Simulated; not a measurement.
# Si3P2: one candidate of a structure search, part 2 of 2

Where does this trial cell of Si3P2 go when cell and atoms are let free?

DFT PBE, scalar-relativistic, plane waves, PAW. The steps go on from the part before.

**4. Coarse relaxation, continued**

The end of the coarse run is made exact in the group found at a tolerance of 0.06 Å and reduced to its primitive cell.

input.yaml

```yaml
crystal:
  lattice:
    - [7.948519835, 0.0, 0.0]
    - [-3.9742599175, 6.8836200996, 0.0]
    - [0.0, 0.0, 2.49362899]
  atoms:
    - { symbol: Si, position: [0.5, 0.0, 0.5] }
    - { symbol: Si, position: [0.0, 0.5, 0.5] }
    - { symbol: Si, position: [0.5, 0.5, 0.5] }
    - { symbol: P, position: [0.3333333333, 0.6666666667, 0.5] }
    - { symbol: P, position: [0.6666666667, 0.3333333333, 0.5] }
basis:
  ecutwfc: 420
kpoints:
  mp_grid: { grid: [3, 3, 6] }
hamiltonian:
  xc: pbe
scf:
  occupations: { method: gaussian, width: 0.1 }
  lower_state_search: "off"
output:
  forces: true
  stress: true
  eigenvalues: true
relax:
  adjacent_minimum: "off"
  f_tol: 0.04
  max_steps: 70
  cell: { stress_tol: 0.4 }
```

On the command line:

```sh
> dft run input.yaml --threads 1 --pin off --max-ram 2560MiB --backend cpu --events-out ev --progress --plain --runs-dir out
```

What it wrote:

```text
Warning: RAYON_NUM_THREADS=1 ignored (pool sized by the plan → 1); use --threads N
Engine: dft, x86_64-unknown-linux-gnu
Pseudopotentials: kind: paw
Pseudopotential: Si, paw, valence charge 4, recommended cutoff 420 eV (normal), Si.paw
Pseudopotential: P, paw, valence charge 5, recommended cutoff 420 eV (normal), P.paw
Functional definition: PBE
  parameter kappa = 0.804
  parameter beta = 0.06672455060314922
  exchange = pbe_x(kappa = kappa, mu = beta*pi^2/3)
  correlation = pbe_c(beta = beta)
Crystal: 5 atoms, lattice volume = 136.438 Å³
Basis set: ecut = 420 eV, 2655 PW (Γ), exchange–correlation on 108×108×36 points (8 copies of the dense FFT grid, shifted against one another)
Bands: 16, of which v1, the nominal top of the filled ones, is band 11 counted from 1 (10 counted from 0)
Symmetry: 24 space group operations
Space group: P6/mmm (ITA 191), of the structure as read, at distance tolerance 5.1e-5 Å
k-points: 12 of 54
Non-local potential: Si, projectors of the file, l = 0: 2, l = 1: 2, l = 2: 2
Non-local potential: P, projectors of the file, l = 0: 2, l = 1: 2, l = 2: 2
PAW form: soft (Blöchl's): semilocal exchange-correlation on the pseudo side does not see the compensation charge
PAW one-centre angular grid: Si, 110 points (default); XC on 64 Gauss nodes
PAW one-centre angular grid: P, 110 points (default); XC on 64 Gauss nodes
Initial density: superposition of atomic densities (neutral atoms: chi_scale 0, normalization atom), corrected by the library's trained network
Initial wavefunctions: pseudopotential atomic-orbital guess
Functional: x = pbe(κ = 0.804, μ = 0.2195149727645171), c = pbe(β = 0.06672455060314922)
SCF iter   1: F=—  HF=-3416.060767 eV  |F-HF|=—  |Δ(HF+E_count)|=         —  Δρ=5.95e-3  dr2=1.45e-1  ethr=1.77e-3  ⟨swp⟩=9.4  Hψ=1496  notcnv=0
preconditioner: auto → LDOS  [insulator: Δε(μ)=0.255 eV  Ē_g=7.891 eV  σ=0.100 eV  W_gap=0.90  n_scr=18 (ndim 8)  ℏωp=14.9 eV  f_vac=0.191  D(μ)=1.08/eV (n_scr^D=6)  ε∞_Penn≈4.6  β→1.0]
SCF iter   2: F=—  HF=-3416.027133 eV  |F-HF|=—  |Δ(HF+E_count)|=   3.36e-2  Δρ=2.36e-3  dr2=1.83e-2  ethr=6.61e-4  ⟨swp⟩=2.6  Hψ=445  notcnv=0  defer=6
SCF iter   3: F=—  HF=-3416.021883 eV  |F-HF|=—  |Δ(HF+E_count)|=   5.25e-3  Δρ=2.75e-4  dr2=1.63e-4  ethr=8.30e-5  ⟨swp⟩=2.1  Hψ=303  notcnv=0  defer=6
SCF iter   4: F=—  HF=-3416.021874 eV  |F-HF|=—  |Δ(HF+E_count)|=   9.47e-6  Δρ=4.09e-5  dr2=4.55e-6  ethr=7.39e-7  ⟨swp⟩=2.3  Hψ=335  notcnv=0  defer=6
SCF iter   5: F=—  HF=-3416.021857 eV  |F-HF|=—  |Δ(HF+E_count)|=   1.71e-5  Δρ=5.85e-6  dr2=6.35e-8  ethr=2.07e-8  ⟨swp⟩=2.2  Hψ=327  notcnv=0  defer=6
SCF iter   6: F=-3416.021857 eV  HF=-3416.021857 eV  |F-HF|=5.54e-10  |Δ(HF+E_count)|=   4.28e-8  Δρ=7.16e-7  dr2=1.49e-9  ethr=2.89e-10  ⟨swp⟩=7.8  Hψ=1168  notcnv=0
SCF 1 converged in 6 iterations: F = -3416.021857 eV  dr2 = 1.49e-9
relax step   1: F+E_penalty+E_count = -3416.02185656 eV  Δ(F+E_penalty+E_count) = +0.000e0 eV  max|allowed force component| = 5.320e-17 eV/Å  Δτ_max = 0.0000 Å  P = -0.609 GPa  Ω = 136.438 Å³  (6 SCF iters, dr2 threshold 1.00e-7 eV, accepted)
Crystal: 5 atoms, lattice volume = 135.061 Å³
Basis set: ecut = 420 eV, 2581 PW (Γ), exchange–correlation on 108×108×36 points (8 copies of the dense FFT grid, shifted against one another)
Initial density: handed on by an earlier stage of this run
Initial wavefunctions: those handed on with the density
iter 1 solved again at ethr=1.55e-4 eV; its pass at ethr=3.10e-3 eV (dr2=3.42e-2 eV) is discarded
SCF iter   1: F=—  HF=-3416.661563 eV  |F-HF|=—  |Δ(HF+E_count)|=         —  Δρ=4.66e-3  dr2=3.66e-2  ethr=1.55e-4  ⟨swp⟩=1.8  Hψ=1638  notcnv=0
preconditioner: auto → LDOS  [insulator: Δε(μ)=0.639 eV  Ē_g=8.131 eV  σ=0.100 eV  W_gap=0.96  n_scr=18 (ndim 8)  ℏωp=15.0 eV  f_vac=0.197  D(μ)=1.18/eV (n_scr^D=6)  ε∞_Penn≈4.4  β→1.0]
SCF iter   2: F=—  HF=-3416.649371 eV  |F-HF|=—  |Δ(HF+E_count)|=   1.22e-2  Δρ=1.36e-3  dr2=3.89e-3  ethr=1.55e-4  ⟨swp⟩=2.0  Hψ=341  notcnv=0
SCF iter   3: F=—  HF=-3416.648273 eV  |F-HF|=—  |Δ(HF+E_count)|=   1.10e-3  Δρ=1.57e-4  dr2=6.87e-5  ethr=1.77e-5  ⟨swp⟩=2.0  Hψ=295  notcnv=0
SCF iter   4: F=—  HF=-3416.648296 eV  |F-HF|=—  |Δ(HF+E_count)|=   2.28e-5  Δρ=3.82e-5  dr2=2.27e-6  ethr=3.12e-7  ⟨swp⟩=2.2  Hψ=331  notcnv=0
SCF iter   5: F=-3416.648297 eV  HF=-3416.648297 eV  |F-HF|=5.97e-8  |Δ(HF+E_count)|=   1.13e-6  Δρ=6.39e-6  dr2=5.29e-8  ethr=2.27e-9  ⟨swp⟩=8.8  Hψ=1159  notcnv=0
SCF 2 converged in 5 iterations: F = -3416.648297 eV  dr2 = 5.29e-8
relax step   2: F+E_penalty+E_count = -3416.64829699 eV  Δ(F+E_penalty+E_count) = -6.264e-1 eV  max|allowed force component| = 3.608e-17 eV/Å  Δτ_max = 0.0000 Å  P = +0.786 GPa  Ω = 135.061 Å³  energy of the carried Pulay correction = +7.895e-5 eV  (5 SCF iters, dr2 threshold 5.00e-7 eV, accepted)
Crystal: 5 atoms, lattice volume = 136.432 Å³
Basis set: ecut = 420 eV, 2641 PW (Γ), exchange–correlation on 108×108×36 points (8 copies of the dense FFT grid, shifted against one another)
iter 1 solved again at ethr=1.84e-5 eV; its pass at ethr=3.10e-3 eV (dr2=4.04e-3 eV) is discarded
SCF iter   1: F=—  HF=-3416.703623 eV  |F-HF|=—  |Δ(HF+E_count)|=         —  Δρ=1.69e-3  dr2=3.85e-3  ethr=1.84e-5  ⟨swp⟩=2.5  Hψ=1628  notcnv=0
preconditioner: auto → LDOS  [insulator: Δε(μ)=0.435 eV  Ē_g=8.117 eV  σ=0.100 eV  W_gap=0.76  n_scr=18 (ndim 8)  ℏωp=14.9 eV  f_vac=0.208  D(μ)=0.70/eV (n_scr^D=6)  ε∞_Penn≈4.4  β→1.0]
SCF iter   2: F=—  HF=-3416.702602 eV  |F-HF|=—  |Δ(HF+E_count)|=   1.02e-3  Δρ=6.22e-4  dr2=1.07e-3  ethr=1.75e-5  ⟨swp⟩=2.0  Hψ=322  notcnv=0
SCF iter   3: F=—  HF=-3416.702262 eV  |F-HF|=—  |Δ(HF+E_count)|=   3.40e-4  Δρ=1.12e-4  dr2=2.97e-5  ethr=4.87e-6  ⟨swp⟩=2.2  Hψ=312  notcnv=0
SCF iter   4: F=—  HF=-3416.702298 eV  |F-HF|=—  |Δ(HF+E_count)|=   3.63e-5  Δρ=2.67e-5  dr2=3.65e-7  ethr=2.27e-9  ⟨swp⟩=7.6  Hψ=1365  notcnv=0
SCF iter   5: F=-3416.702298 eV  HF=-3416.702298 eV  |F-HF|=1.15e-8  |Δ(HF+E_count)|=   3.84e-7  Δρ=4.65e-6  dr2=1.07e-8  ethr=1.66e-9  ⟨swp⟩=3.1  Hψ=773  notcnv=0
SCF 3 converged in 5 iterations: F = -3416.702298 eV  dr2 = 1.07e-8
relax step   3: F+E_penalty+E_count = -3416.70229834 eV  Δ(F+E_penalty+E_count) = -5.400e-2 eV  max|allowed force component| = 7.401e-17 eV/Å  Δτ_max = 0.0000 Å  P = +0.865 GPa  Ω = 136.432 Å³  energy of the carried Pulay correction = -6.402e-5 eV  (5 SCF iters, dr2 threshold 5.00e-7 eV, accepted)
Crystal: 5 atoms, lattice volume = 138.182 Å³
Basis set: ecut = 420 eV, 2689 PW (Γ), exchange–correlation on 108×108×36 points (8 copies of the dense FFT grid, shifted against one another)
iter 1 solved again at ethr=5.00e-6 eV; its pass at ethr=3.10e-3 eV (dr2=1.10e-3 eV) is discarded
SCF iter   1: F=—  HF=-3416.707497 eV  |F-HF|=—  |Δ(HF+E_count)|=         —  Δρ=6.32e-4  dr2=1.10e-3  ethr=5.00e-6  ⟨swp⟩=2.2  Hψ=1403  notcnv=0
preconditioner: auto → LDOS  [insulator: Δε(μ)=0.424 eV  Ē_g=8.059 eV  σ=0.100 eV  W_gap=0.76  n_scr=18 (ndim 8)  ℏωp=14.8 eV  f_vac=0.210  D(μ)=0.71/eV (n_scr^D=6)  ε∞_Penn≈4.4  β→1.0]
SCF iter   2: F=—  HF=-3416.707157 eV  |F-HF|=—  |Δ(HF+E_count)|=   3.40e-4  Δρ=2.58e-4  dr2=2.08e-4  ethr=5.00e-6  ⟨swp⟩=2.0  Hψ=313  notcnv=0
SCF iter   3: F=—  HF=-3416.707138 eV  |F-HF|=—  |Δ(HF+E_count)|=   1.95e-5  Δρ=4.34e-5  dr2=4.98e-6  ethr=9.45e-7  ⟨swp⟩=2.0  Hψ=300  notcnv=0
SCF iter   4: F=-3416.707137 eV  HF=-3416.707137 eV  |F-HF|=1.16e-8  |Δ(HF+E_count)|=   1.31e-6  Δρ=1.00e-5  dr2=9.21e-8  ethr=2.27e-9  ⟨swp⟩=9.1  Hψ=1227  notcnv=0
SCF 4 converged in 4 iterations: F = -3416.707137 eV  dr2 = 9.21e-8
relax step   4: F+E_penalty+E_count = -3416.70713656 eV  Δ(F+E_penalty+E_count) = -4.838e-3 eV  max|allowed force component| = 5.829e-17 eV/Å  Δτ_max = 0.0000 Å  P = +0.077 GPa  Ω = 138.182 Å³  energy of the carried Pulay correction = -2.226e-4 eV  (4 SCF iters, dr2 threshold 5.00e-7 eV, accepted)
Basis set: ecut = 420 eV, 2689 PW (Γ), exchange–correlation on 120×120×32 points (8 copies of the dense FFT grid, shifted against one another)
Initial wavefunctions: pseudopotential atomic-orbital guess (no wavefunctions were taken with the density)
iter 1 solved again at ethr=2.09e-7 eV; its pass at ethr=3.10e-3 eV (dr2=4.59e-5 eV) is discarded
SCF iter   1: F=—  HF=-3416.707955 eV  |F-HF|=—  |Δ(HF+E_count)|=         —  Δρ=4.51e-5  dr2=3.53e-7  ethr=2.09e-7  ⟨swp⟩=4.2  Hψ=2218  notcnv=0
preconditioner: auto → LDOS  [insulator: Δε(μ)=0.437 eV  Ē_g=8.065 eV  σ=0.100 eV  W_gap=0.76  n_scr=18 (ndim 8)  ℏωp=14.8 eV  f_vac=0.209  D(μ)=0.73/eV (n_scr^D=6)  ε∞_Penn≈4.4  β→1.0]
SCF iter   2: F=—  HF=-3416.707992 eV  |F-HF|=—  |Δ(HF+E_count)|=   3.77e-5  Δρ=4.77e-6  dr2=2.63e-8  ethr=1.61e-9  ⟨swp⟩=2.7  Hψ=363  notcnv=0
SCF iter   3: F=-3416.707992 eV  HF=-3416.707992 eV  |F-HF|=1.65e-9  |Δ(HF+E_count)|=   2.49e-9  Δρ=9.44e-7  dr2=2.38e-9  ethr=1.45e-11  ⟨swp⟩=9.6  Hψ=1156  notcnv=0
SCF 5 converged in 3 iterations: F = -3416.707992 eV  dr2 = 2.38e-9
relax step   5: F+E_penalty+E_count = -3416.70799230 eV  Δ(F+E_penalty+E_count) = -8.557e-4 eV  max|allowed force component| = 7.216e-17 eV/Å  Δτ_max = 0.0000 Å  P = +0.089 GPa  Ω = 138.182 Å³  stress off target by 1.13e-1 GPa  SCF on the basis re-selected at this cell (its energy is not comparable with the rows above)  (3 SCF iters)
basis re-selected at this cell: Δ(F+E_penalty+E_count) = -8.557e-4 eV, ΔP = +0.011 GPa vs the last step (what re-selecting the basis moved, of the pressure what is left beyond the Pulay correction that the steps carried, after the strain that the cell walked since its last selection, with what the two solves' SCF thresholds leave and, on support functions, any second-order correction that the steps lacked; it is no measure of the basis error at this ecutwfc). The dense FFT grid was sized anew with the basis: this SCF ran on 60×60×16 points, the steps before it on 54×54×18, so part of this shift can come from that change (see relax.cell in the input reference). This SCF's stress stands 1.13e-1 GPa from its target on what of the cell is left free (relax.cell.stress_tol is 4.00e-1 GPa) and its largest allowed force component is 7.22e-17 eV/Å (relax.f_tol is 4.00e-2 eV/Å): within both
SCF converged after 3 iterations
Free energy (F): -3416.707992 eV
Harris-Foulkes:  -3416.707992 eV  (|F-HF|=1.65e-9)
Internal energy: -3416.704361 eV  (E = F + TS)
E sigma→0 (E₀):  -3416.706177 eV
Entropy (-TS):   -0.003631 eV (-0.726 meV/atom)
Fermi energy:    2.965072 eV
--- Per-component energies (eV) ---
  E_band       = -50.606483
  E_kinetic    = 261.786353
  E_local      = -804.109395  (includes V_loc(G=0)·N_el)
  E_nonlocal   = 144.011438
  E_hartree    = 315.238105
  E_xc         = -288.091103
  E_vxc        = -261.150220  (∫ρ·V_xc dr)
  E_paw        = -2676.050826  (= ΣΔE_a)
  E_vpaw       = -21.620602  (= ΣTr[D̂ρ^β])
  E_aug_tail   = 0.000025  (compensation charges beyond the density's cutoff)
  E_ewald      = -369.488959
  E_smearing   = -0.003631  (= −TS)
  E_closure    = 0.000000  (closes the sum)
  Σ components = -3416.707992   (vs F -3416.707992, Δ=0.00e0)
--- Forces (eV/Å), atoms counted from 1 ---
  atom   1  Si    -0.00000000    -0.00000000     0.00000000
  atom   2  Si     0.00000000    -0.00000000     0.00000000
  atom   3  Si     0.00000000     0.00000000     0.00000000
  atom   4  P      0.00000000     0.00000000     0.00000000
  atom   5  P     -0.00000000    -0.00000000     0.00000000
  max |Σ_I F_I| component: 9.25e-18 eV/Å
--- Stress (GPa, compression-positive) ---
        0.076669       0.000000       0.000000
       -0.000000       0.076669       0.000000
        0.000000       0.000000       0.112778
  P = ⅓ Tr σ = 0.0887 GPa (0.887 kbar)
--- Band table (eV; the first three rows and the last of 12) ---
  k-point 0: bands = ["-10.8307", "-10.0209", "-6.9919", "-6.9919", "-3.5165", "-2.8461", "-2.8461", "1.3451", "1.3451", "2.0153", "2.0153", "2.6784", "5.1668", "6.3064", "7.6508", "7.6508"]
  k-point 1: bands = ["-10.1234", "-9.3234", "-6.2812", "-6.2812", "-2.8189", "-2.2012", "-2.2012", "2.0264", "2.0264", "2.5711", "2.5711", "3.3525", "5.1151", "5.9515", "7.1043", "8.0394"]
  k-point 2: bands = ["-8.0378", "-7.2696", "-4.1852", "-4.1852", "-0.8013", "-0.3783", "-0.3783", "0.3381", "0.9533", "2.9148", "2.9148", "4.0175", "4.0175", "5.3333", "6.0660", "6.0660"]
  k-point 11: bands = ["-5.0324", "-5.0324", "-3.3034", "-3.3034", "-1.1492", "-0.5015", "-0.0821", "-0.0821", "0.5165", "0.5165", "1.4461", "5.4325", "5.4325", "5.4902", "6.5142", "7.2174"]
--- Relaxed structure (4 steps of the walk, 4 accepted, 1 SCFs on fresh bases) ---
  F+E_penalty+E_count = -3416.70799230 eV   max|allowed force component| = 7.216e-17 eV/Å   (the final SCF, on the basis selected at the relaxed cell)
  cell:  # Å, volume = 138.1822 Å³
    - [8.24672240731469, 0.0, 0.0]
    - [-4.123361203657345, 7.141871102692883, 0.0]
    - [0.0, 0.0, 2.3461663445676404]
  atoms:
    - { symbol: Si, position: [0.49999999999999994, 2.797844617398219e-35, 0.49999999999999994] }
    - { symbol: Si, position: [2.7755575615628914e-17, 0.5, 0.49999999999999994] }
    - { symbol: Si, position: [0.5, 0.5, 0.49999999999999994] }
    - { symbol: P, position: [0.3333333333333333, 0.6666666666666667, 0.49999999999999994] }
    - { symbol: P, position: [0.6666666666666667, 0.3333333333333333, 0.49999999999999994] }
```

Run time: 4.3 s. Hardware: 1 thread of AMD EPYC 9R45 (Zen 5), shared host; peak memory 0.43 GiB.

Relaxation path:

| step | E - E(step 1) (eV/cell) | largest force component (eV/Å) | pressure (GPa) | volume (Å³) |
| --- | --- | --- | --- | --- |
| 1 | 0.0000 | 0.0000 | -0.61 | 136.44 |
| 2 | -0.6264 | 0.0000 | 0.79 | 135.06 |
| 3 | -0.6804 | 0.0000 | 0.87 | 136.43 |
| 4 | -0.6853 | 0.0000 | 0.08 | 138.18 |
| 5 | -0.6861 | 0.0000 | 0.09 | 138.18 |

Step 1 is the start. Step 5 repeats the geometry before it on a plane-wave basis chosen anew for that cell, so its energy need not be comparable with the rows above.

|  | before | after | change |
| --- | --- | --- | --- |
| a (Å) | 7.949 | 8.247 | +3.8 % |
| b (Å) | 7.949 | 8.247 | +3.8 % |
| c (Å) | 2.494 | 2.346 | -5.9 % |
| volume (Å³/atom) | 27.29 | 27.64 | +1.3 % |
| shortest distance (Å) | 2.295 | 2.346 | +2.2 % |
| space group (0.01 Å) | P6/mmm | P6/mmm | same |

The run keeps the 24 symmetry operations of the start, so it could not have lowered the symmetry.

**5. Relaxation on the finer mesh**

The end of the coarse run is made exact in the group found at a tolerance of 0.06 Å and reduced to its primitive cell.

input.yaml

```yaml
crystal:
  lattice:
    - [8.2467224073, 0.0, 0.0]
    - [-4.1233612037, 7.1418711027, 0.0]
    - [0.0, 0.0, 2.3461663446]
  atoms:
    - { symbol: Si, position: [0.5, 0.0, 0.5] }
    - { symbol: Si, position: [0.0, 0.5, 0.5] }
    - { symbol: Si, position: [0.5, 0.5, 0.5] }
    - { symbol: P, position: [0.3333333333, 0.6666666667, 0.5] }
    - { symbol: P, position: [0.6666666667, 0.3333333333, 0.5] }
basis:
  ecutwfc: 420
kpoints:
  mp_grid: { grid: [6, 6, 16] }
hamiltonian:
  xc: pbe
scf:
  occupations: { method: gaussian, width: 0.1 }
output:
  forces: true
  stress: true
  eigenvalues: true
relax:
  adjacent_minimum: "off"
  f_tol: 0.01
  max_steps: 80
  cell: { stress_tol: 0.05 }
```

On the command line:

```sh
> dft run input.yaml --threads 1 --pin off --max-ram 2560MiB --backend cpu --events-out ev --progress --plain --runs-dir out
```

What it wrote (excerpt; [...] marks lines left out):

```text
Warning: RAYON_NUM_THREADS=1 ignored (pool sized by the plan → 1); use --threads N
[...]
[... 4 set-up lines as earlier in the session ...]
[...]
Crystal: 5 atoms, lattice volume = 138.182 Å³
Basis set: ecut = 420 eV, 2689 PW (Γ), exchange–correlation on 120×120×32 points (8 copies of the dense FFT grid, shifted against one another)
Bands: 16, of which v1, the nominal top of the filled ones, is band 11 counted from 1 (10 counted from 0)
[... 1 set-up line as earlier in the session ...]
Space group: P6/mmm (ITA 191), of the structure as read, at distance tolerance 5.2e-5 Å
k-points: 63 of 576
[...]
SCF iter   1: F=—  HF=-3416.423741 eV  |F-HF|=—  |Δ(HF+E_count)|=         —  Δρ=4.01e-3  dr2=6.08e-2  ethr=1.77e-3  ⟨swp⟩=8.9  Hψ=7944  notcnv=0
[...]
       -0.000000       0.000000      -0.026376
  P = ⅓ Tr σ = -0.0167 GPa (-0.167 kbar)
--- Band table (eV; the first three rows and the last of 63) ---
  k-point 0: bands = ["-10.7376", "-9.8956", "-6.9037", "-6.9037", "-3.2907", "-2.7833", "-2.7833", "1.4102", "1.4102", "2.1691", "2.1691", "2.7803", "5.4143", "6.3242", "7.7246", "7.7246"]
[...]
--- Relaxed structure (4 steps of the walk, 4 accepted, 1 SCFs on fresh bases) ---
  F+E_penalty+E_count = -3416.43100180 eV   max|allowed force component| = 1.908e-17 eV/Å   (the final SCF, on the basis selected at the relaxed cell)
  cell:  # Å, volume = 138.1191 Å³
    - [8.199378441239036, 2.8702210708905993e-11, 0.0]
    - [-4.0996892206443745, 7.100870025341107, 0.0]
    - [0.0, 0.0, 2.3722549362588206]
  atoms:
    - { symbol: Si, position: [0.5, 0.0, 0.5] }
    - { symbol: Si, position: [0.0, 0.5000000000000001, 0.5] }
    - { symbol: Si, position: [0.5000000000000001, 0.5000000000000001, 0.5] }
    - { symbol: P, position: [0.33333333333333337, 0.6666666666666669, 0.5] }
    - { symbol: P, position: [0.666666666666667, 0.3333333333333334, 0.5] }
```

Run time: 16 s. Hardware: 1 thread of AMD EPYC 9R45 (Zen 5), shared host; peak memory 0.52 GiB.

Step by step:

```
step  E - E(step 1) (eV/cell)  largest force component (eV/Å)  pressure (GPa)  volume (Å³)
   1                   0.0000                          0.0000            0.38       138.18
   2                  -0.0114                          0.0000            0.12       138.27
   3                  -0.0146                          0.0000            0.08       137.80
   4                  -0.0149                          0.0000           -0.02       138.12
   5                  -0.0149                          0.0000           -0.02       138.12
```

Step 1 is the start. Step 5 repeats the geometry before it on a plane-wave basis chosen anew for that cell, so its energy need not be comparable with the rows above.

|  | before | after | change |
| --- | --- | --- | --- |
| a (Å) | 8.247 | 8.199 | -0.6 % |
| b (Å) | 8.247 | 8.199 | -0.6 % |
| c (Å) | 2.346 | 2.372 | +1.1 % |
| volume (Å³/atom) | 27.64 | 27.62 | 0.0 % |
| shortest distance (Å) | 2.346 | 2.367 | +0.9 % |
| space group (0.01 Å) | P6/mmm | P6/mmm | same |

Forces and stress were held to the start's 24 operations: a distortion of lower symmetry was not tested.

**6. Outcome**

What follows sums up all 2 parts. Changes of volume or cell count from the first structure of part 1.

| quantity | value |
| --- | --- |
| symmetry at the end (tolerance 0.05 Å) | space group P6/mmm (No. 191) |
| conventional cell | a = 8.199 Å, b = 8.199 Å, c = 2.372 Å, α = 90.00°, β = 90.00°, γ = 120.00° |
| volume | 27.62 Å³/atom |
| energy over the elements, black P | +0.47 eV/atom |
| gap on the mesh | none (metal) |

**Reading.** The space group P6/mmm (No. 191) is kept, and the volume per atom grows by 42.6 % from the first guess. With a positive formation energy it can't be a ground state. No finished test with a distortion of lower symmetry is shown, so the end may be a saddle point.
